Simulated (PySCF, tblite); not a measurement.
**C₇H₁₀S: geometry, infrared bands and NMR shifts**

Wanted: the infrared bands and NMR shifts of C₇H₁₀S (`C/C=C/C=C\C(C)=S`), by calculation.

Computed with tblite 0.8.0 and PySCF 2.14.0, with density-fitted response routines of our own, on a single molecule in the gas phase. Atoms count from 0, in the outputs and in this text.

## (1) Starting geometry

18 atoms, charge 0, multiplicity 1; geometry from: force field or distance geometry start.

Bonds of the start (Å): C0–C1 1.50, C1–C2 1.32, C2–C3 1.46, C3–C4 1.30, C4–C5 1.44, C5–C6 1.50, C5–S7 1.61, C0–H8 1.12, C0–H9 1.10, C0–H10 1.12, C1–H11 1.08, C2–H12 1.05, C3–H13 1.10, C4–H14 1.11, C6–H15 1.14, C6–H16 1.12, C6–H17 1.11.

## (2) Optimising the geometry with GFN2-xTB

What the job is given:

```
{"job": {"kind": "relax", "xc": "GFN2-xTB", "basis": "xTB"}, "charge": 0, "multiplicity": 1}
C      3.406700    -0.219300    -0.343100
C      2.243600     0.598400     0.134900
C      1.029300     0.113300    -0.012500
C     -0.052400     0.963100     0.471800
C     -1.316700     0.650800     0.417700
C     -1.911700    -0.529700    -0.152300
C     -3.410100    -0.600100    -0.091200
S     -1.169300    -1.789200    -0.835100
H      3.103000    -1.291900    -0.200600
H      4.279600     0.052800     0.276600
H      3.606900     0.005500    -1.426400
H      2.463100     1.539800     0.613100
H      0.937700    -0.823400    -0.478100
H      0.207700     1.918600     0.949400
H     -2.018200     1.407800     0.837100
H     -3.710500    -1.624100     0.299800
H     -3.828200     0.157800     0.625300
H     -3.869200    -0.524000    -1.098300
```

On the command line:

```
> OMP_NUM_THREADS=1 python probes_run.py task.json out
```

The driver reads the jobs from task.json and runs them one after another.

What it wrote:

```text
step      E/eV     max force
  0    -632.60224    3.181
  1    -632.83676    2.323
  2    -632.92888    0.812
  3    -632.97365    0.527
  4    -633.00688    0.518
  5    -633.03670    0.407
  6    -633.05517    0.277
  7    -633.06674    0.339
  8    -633.07601    0.297
  9    -633.08478    0.222
 10    -633.09171    0.208
 11    -633.09660    0.175
 12    -633.09962    0.161
 13    -633.10160    0.111
 14    -633.10306    0.100
 15    -633.10435    0.087
 16    -633.10561    0.094
 17    -633.10659    0.075
 18    -633.10717    0.053
 19    -633.10759    0.049
 20    -633.10811    0.062
 21    -633.10889    0.070
 22    -633.10995    0.085
 23    -633.11123    0.099
 24    -633.11281    0.111
 25    -633.11482    0.117
 26    -633.11703    0.111
 27    -633.11893    0.085
 28    -633.12044    0.080
 29    -633.12203    0.098
 30    -633.12417    0.136
 31    -633.12645    0.121
 32    -633.12796    0.104
 33    -633.12879    0.072
 34    -633.12954    0.079
 35    -633.13029    0.080
 36    -633.13097    0.078
 37    -633.13155    0.081
 38    -633.13216    0.071
 39    -633.13283    0.068
 40    -633.13344    0.068
 41    -633.13382    0.040
 42    -633.13405    0.039
 43    -633.13426    0.038
 44    -633.13455    0.046
 45    -633.13487    0.048
 46    -633.13531    0.058
 47    -633.13591    0.071
 48    -633.13668    0.071
 49    -633.13751    0.071
 50    -633.13829    0.068
 51    -633.13915    0.078
 52    -633.14038    0.116
 53    -633.14192    0.125
 54    -633.14328    0.090
 55    -633.14310    0.166
 56    -633.14456    0.067
 57    -633.14493    0.051
 58    -633.14582    0.039
 59    -633.14614    0.041
 60    -633.14650    0.047
 61    -633.14688    0.048
 62    -633.14745    0.046
 63    -633.14803    0.049
 64    -633.14857    0.047
 65    -633.14907    0.049
 66    -633.14961    0.047
 67    -633.15013    0.042
 68    -633.15056    0.058
 69    -633.15085    0.065
 70    -633.15119    0.056
 71    -633.15155    0.041
 72    -633.15228    0.042
 73    -633.15258    0.047
 74    -633.15312    0.054
 75    -633.15365    0.062
 76    -633.15447    0.060
 77    -633.15525    0.064
 78    -633.15592    0.067
 79    -633.15648    0.063
 80    -633.15715    0.064
 81    -633.15794    0.050
 82    -633.15850    0.091
 83    -633.15939    0.075
 84    -633.15997    0.057
 85    -633.16053    0.041
 86    -633.16083    0.041
 87    -633.16112    0.030
 88    -633.16133    0.030
 89    -633.16153    0.026
 90    -633.16171    0.030
 91    -633.16188    0.040
 92    -633.16208    0.046
 93    -633.16236    0.046
 94    -633.16266    0.043
 95    -633.16288    0.042
 96    -633.16313    0.034
 97    -633.16336    0.034
 98    -633.16372    0.034
 99    -633.16409    0.037
100    -633.16437    0.031
101    -633.16455    0.027
102    -633.16468    0.021
103    -633.16478    0.019
104    -633.16485    0.016
105    -633.16491    0.028
106    -633.16495    0.019
107    -633.16501    0.019
108    -633.16506    0.017
109    -633.16511    0.018
110    -633.16515    0.019
111    -633.16518    0.014
112    -633.16521    0.009
```

Step by step: (not every step is listed)

```tsv
step	energy from step 0 (eV)	largest force (eV/Å)
0	0.0000	3.1807
1	-0.2345	2.3229
2	-0.3266	0.8117
3	-0.3714	0.5265
4	-0.4046	0.5178
5	-0.4345	0.4070
6	-0.4529	0.2773
7	-0.4645	0.3387
8	-0.4738	0.2972
17	-0.5043	0.0745
26	-0.5148	0.1114
35	-0.5280	0.0800
44	-0.5323	0.0464
53	-0.5397	0.1253
62	-0.5452	0.0463
71	-0.5493	0.0408
80	-0.5549	0.0639
89	-0.5593	0.0263
98	-0.5615	0.0342
107	-0.5628	0.0186
108	-0.5628	0.0166
109	-0.5629	0.0182
110	-0.5629	0.0187
111	-0.5629	0.0139
112	-0.5630	0.0087
```

Distances of close pairs at the start and the end, largest changes first:

```tsv
bond	before (Å)	after (Å)	change (Å)
C3–C4	1.303	1.358	+0.054
C6–H15	1.137	1.087	-0.050
C0–H8	1.124	1.087	-0.037
C0–H10	1.124	1.090	-0.034
C6–H16	1.124	1.090	-0.033
C5–S7	1.614	1.646	+0.032
C2–C3	1.458	1.428	-0.030
C4–H14	1.114	1.085	-0.029
```

The end geometry stands in the next job.

## (3) Harmonic vibrations with GFN2-xTB

What the job is given:

```
{"job": {"kind": "ir", "xc": "GFN2-xTB", "basis": "xTB"}, "charge": 0, "multiplicity": 1}
C      3.525340    -0.192083    -0.280071
C      2.318583     0.607075     0.048478
C      1.061697     0.151182    -0.048127
C     -0.070368     0.957967     0.279665
C     -1.384634     0.617253     0.268319
C     -2.016134    -0.623144    -0.051293
C     -3.511839    -0.623779     0.032814
S     -1.255680    -2.017312    -0.482951
H      3.255423    -1.180903    -0.641344
H      4.158252    -0.296722     0.602079
H      4.116986     0.317293    -1.041415
H      2.500421     1.619800     0.389864
H      0.883843    -0.859189    -0.381388
H      0.161958     1.976116     0.575311
H     -2.084341     1.397806     0.549620
H     -3.909127    -1.605542    -0.210966
H     -3.831377    -0.349338     1.038639
H     -3.927762     0.109836    -0.658890
```

What it wrote:

```text
mode    cm-1     km/mol
  1      26.2      1.60
  2      74.4      1.22
  3     104.8      0.69
  4     109.9      2.31
  5     163.4      0.86
  6     182.2      0.31
  7     228.0      0.90
  8     315.5      0.59
  9     331.9      0.99
 10     368.8      3.34
 11     465.0      3.04
 12     516.7      0.85
 13     679.2      0.71
 14     731.3      0.80
 15     746.4      3.32
 16     813.8      4.96
 17     925.1      3.35
 18     956.7     68.07
 19     981.8      1.56
 20     988.8      3.79
 21     997.6     27.69
 22    1022.5      0.01
 23    1125.2      3.20
 24    1130.7      5.94
 25    1168.6     84.42
 26    1229.6      5.90
 27    1265.4     14.19
 28    1277.1     21.26
 29    1322.5     74.12
 30    1385.3     21.97
 31    1395.6     11.76
 32    1411.8     41.33
 33    1464.1      6.14
 34    1465.2      5.97
 35    1466.4      7.56
 36    1472.0     24.37
 37    1571.6    266.08
 38    1645.7    122.00
 39    2987.6     16.46
 40    2988.5     13.63
 41    3001.0      5.50
 42    3005.5     28.37
 43    3017.5      8.18
 44    3032.1     37.04
 45    3034.5     37.73
 46    3052.7     22.59
 47    3053.3     31.41
 48    3107.3     20.68
```

Which atoms move in the most intense modes:

```tsv
cm⁻¹	km/mol	atoms
957	68.1	H8 16 %, C0 13 %, H10 13 %, H9 13 %
1169	84.4	C5 58 %, C6 16 %
1322	74.1	H14 31 %, C5 23 %, H13 21 %
1412	41.3	H14 31 %, C4 20 %, H13 14 %, C3 14 %
1572	266.1	C3 50 %, C4 38 %
1646	122.0	C1 49 %, C2 40 %
3032	37.0	H14 53 %, H13 31 %
3034	37.7	H11 73 %, H8 11 %
```

## (4) NMR shieldings: PBE0/pcSseg-1

Same as in step 3 but for these lines:

```diff
@@ -1,2 +1,2 @@
-{"job": {"kind": "ir", "xc": "GFN2-xTB", "basis": "xTB"}, "charge": 0, "multiplicity": 1}
+{"job": {"kind": "nmr", "xc": "PBE0", "basis": "pcSseg-1"}, "charge": 0, "multiplicity": 1}
 C      3.525340    -0.192083    -0.280071
```

Method: GIAO PBE0/pcSseg-1 NMR shielding, non-relativistic, gas phase.

What it wrote:

```text
coarse grid: 15432 points
cycle   1  E = -670.2760303020  dE =  9.980e-01  |g| = 4.215e-01  |ddm| = 4.003e+00
cycle   2  E = -670.2490221159  dE =  2.701e-02  |g| = 5.433e-01  |ddm| = 1.203e+00
cycle   3  E = -670.3254870243  dE = -7.646e-02  |g| = 1.519e-01  |ddm| = 7.995e-01
cycle   4  E = -670.3315912928  dE = -6.104e-03  |g| = 4.151e-02  |ddm| = 2.317e-01
cycle   5  E = -670.3319790439  dE = -3.878e-04  |g| = 2.070e-02  |ddm| = 7.357e-02
cycle   6  E = -670.3320913008  dE = -1.123e-04  |g| = 3.761e-03  |ddm| = 2.253e-02
cycle   7  E = -670.3320957788  dE = -4.478e-06  |g| = 1.234e-03  |ddm| = 6.207e-03
final grid: 143928 points
cycle   8  E = -670.3822699493  dE = -3.005e-05  |g| = 1.096e-02  |ddm| = 4.829e-02
cycle   9  E = -670.3822075545  dE =  6.239e-05  |g| = 1.789e-02  |ddm| = 3.264e-02
cycle  10  E = -670.3823012631  dE = -9.371e-05  |g| = 2.843e-03  |ddm| = 2.512e-02
cycle  11  E = -670.3823034950  dE = -2.232e-06  |g| = 4.889e-04  |ddm| = 3.697e-03
cycle  12  E = -670.3823035568  dE = -6.186e-08  |g| = 2.236e-04  |ddm| = 7.922e-04
cycle  13  E = -670.3823035700  dE = -1.319e-08  |g| = 4.273e-05  |ddm| = 2.701e-04
cycle  14  E = -670.3823035706  dE = -5.252e-10  |g| = 1.245e-05  |ddm| = 7.397e-05
converged SCF energy = -670.3823035706

GIAO shielding tensors (ppm)
atom      isotropic    diamagn.    paramagn.     s11        s22        s33       span
  0 C      162.920     247.267     -84.347    147.513    157.869    183.378     35.865
  1 C       22.160     256.864    -234.704    -99.464     17.652    148.292    247.755
  2 C       48.247     257.401    -209.154    -56.358     38.238    162.861    219.219
  3 C       34.209     255.379    -221.169    -65.574     27.321    140.882    206.456
  4 C       57.254     255.440    -198.186    -35.279     58.860    148.181    183.461
  5 C      -65.933     258.142    -324.075   -222.462   -121.465    146.128    368.590
  6 C      138.355     246.834    -108.479    108.948    122.169    183.948     75.000
  7 S     -491.675    1059.637   -1551.312  -1825.778   -269.612    620.366   2446.143
  8 H       29.535      29.700      -0.165     25.477     29.388     33.741      8.264
  9 H       29.491      26.762       2.729     26.021     27.170     35.282      9.261
 10 H       29.513      26.609       2.904     25.950     27.294     35.295      9.345
 11 H       24.825      33.240      -8.415     21.431     24.292     28.752      7.321
 12 H       21.830      33.068     -11.238     14.972     19.887     30.632     15.659
 13 H       25.026      33.287      -8.260     22.744     22.921     29.412      6.668
 14 H       24.913      33.542      -8.630     22.402     22.650     29.685      7.283
 15 H       28.640      28.801      -0.161     25.016     29.225     31.680      6.664
 16 H       28.666      27.849       0.817     25.531     28.203     32.263      6.732
 17 H       28.627      27.818       0.808     25.538     28.145     32.196      6.657
```

It took 98 s on 1 thread of Intel Xeon at 2.50GHz, shared host; peak memory 0.88 GiB.

The references, computed at this level on geometries of the same kind, shield at (ppm): ¹H TMS 31.72, ¹³C TMS 186.9, ³³S CS2 504. Their shielding less the atom's gives the shift. The references are single molecules in the gas phase. Atoms listed in one row are averaged.

```tsv
atoms	environment	σ (ppm)	δ (ppm)	δ scaled to CDCl3
C5	thiocarbonyl carbon	-65.9	252.9	240.5
C1	alkene CH	22.2	164.8	158.9
C3	alkene CH	34.2	152.7	147.1
C2	alkene CH	48.2	138.7	133.4
C4	alkene CH	57.3	129.7	124.6
C6	methyl carbon	138.4	48.6	45.5
C0	allylic methyl carbon	162.9	24.0	21.5
H12	hydrogen on an alkene CH	21.83	9.89	9.43
H11	hydrogen on an alkene CH	24.82	6.89	6.60
H14	hydrogen on an alkene CH	24.91	6.80	6.52
H13	hydrogen on an alkene CH	25.03	6.69	6.41
H15, H16, H17	hydrogen on a methyl carbon	28.64	3.07	3.00
H8, H9, H10	hydrogen on an allylic methyl carbon	29.51	2.20	2.18
S7	thione sulfur	-492	995	–
```

The scaled column applies a straight-line fit of computed shieldings to shifts measured in CDCl3, with any fitted terms for Cl, Br or S neighbours (root-mean-square error 0.16 ppm for H, 1.9 ppm for C).

Charges from the same density, by scheme (e):

```tsv
atoms	Mulliken	IAO	Hirshfeld	ESP fit
C0	-0.20	-0.43	-0.11	-0.47
C1	-0.23	-0.08	0.00	0.11
C2	-0.06	-0.17	-0.06	-0.26
C3	-0.08	-0.08	-0.01	-0.18
C4	-0.04	-0.19	-0.07	-0.13
C5	-0.35	-0.03	0.04	0.25
C6	-0.17	-0.43	-0.12	-0.42
S7	-0.11	-0.14	-0.13	-0.29
```

Mayer bond orders: C0–C1 1.08, C1–C2 1.72, C2–C3 1.15, C3–C4 1.71, C4–C5 1.11, C5–C6 1.03, C5–S7 1.76.

## (5) Outcome

```
                                 quantity                                              value
strongest single infrared mode (GFN2-xTB)                              1572 cm⁻¹, 266 km/mol
             zero-point energy (GFN2-xTB)                                      91.2 kcal/mol
   ¹³C shifts against TMS (PBE0/pcSseg-1)  252.9, 164.8, 152.7, 138.7, 129.7, 48.6, 24.0 ppm
    ¹H shifts against TMS (PBE0/pcSseg-1)             9.89, 6.89, 6.80, 6.69, 3.07, 2.20 ppm
   ³³S shifts against CS2 (PBE0/pcSseg-1)                                            995 ppm
```

Relaxing lowered the energy by 0.563 eV in 112 steps; the bonded pair that moved most is C3–C4, from 1.303 to 1.358 Å. No mode is imaginary among the 48: a minimum at this level. The strongest single mode, at 1572 cm⁻¹, moves mainly C3 and C4. GFN2-xTB is a fitted tight-binding method: band positions and strengths are rough. Its intensities can rank the bands wrongly. The most deshielded carbon is C5 (thiocarbonyl carbon), at 252.9 ppm: the small n→π* gap of C=S deshields it strongly. At PBE0/pcSseg-1: Shielding is most anisotropic at S7 (span 2446 ppm, paramagnetic term -1551 ppm).
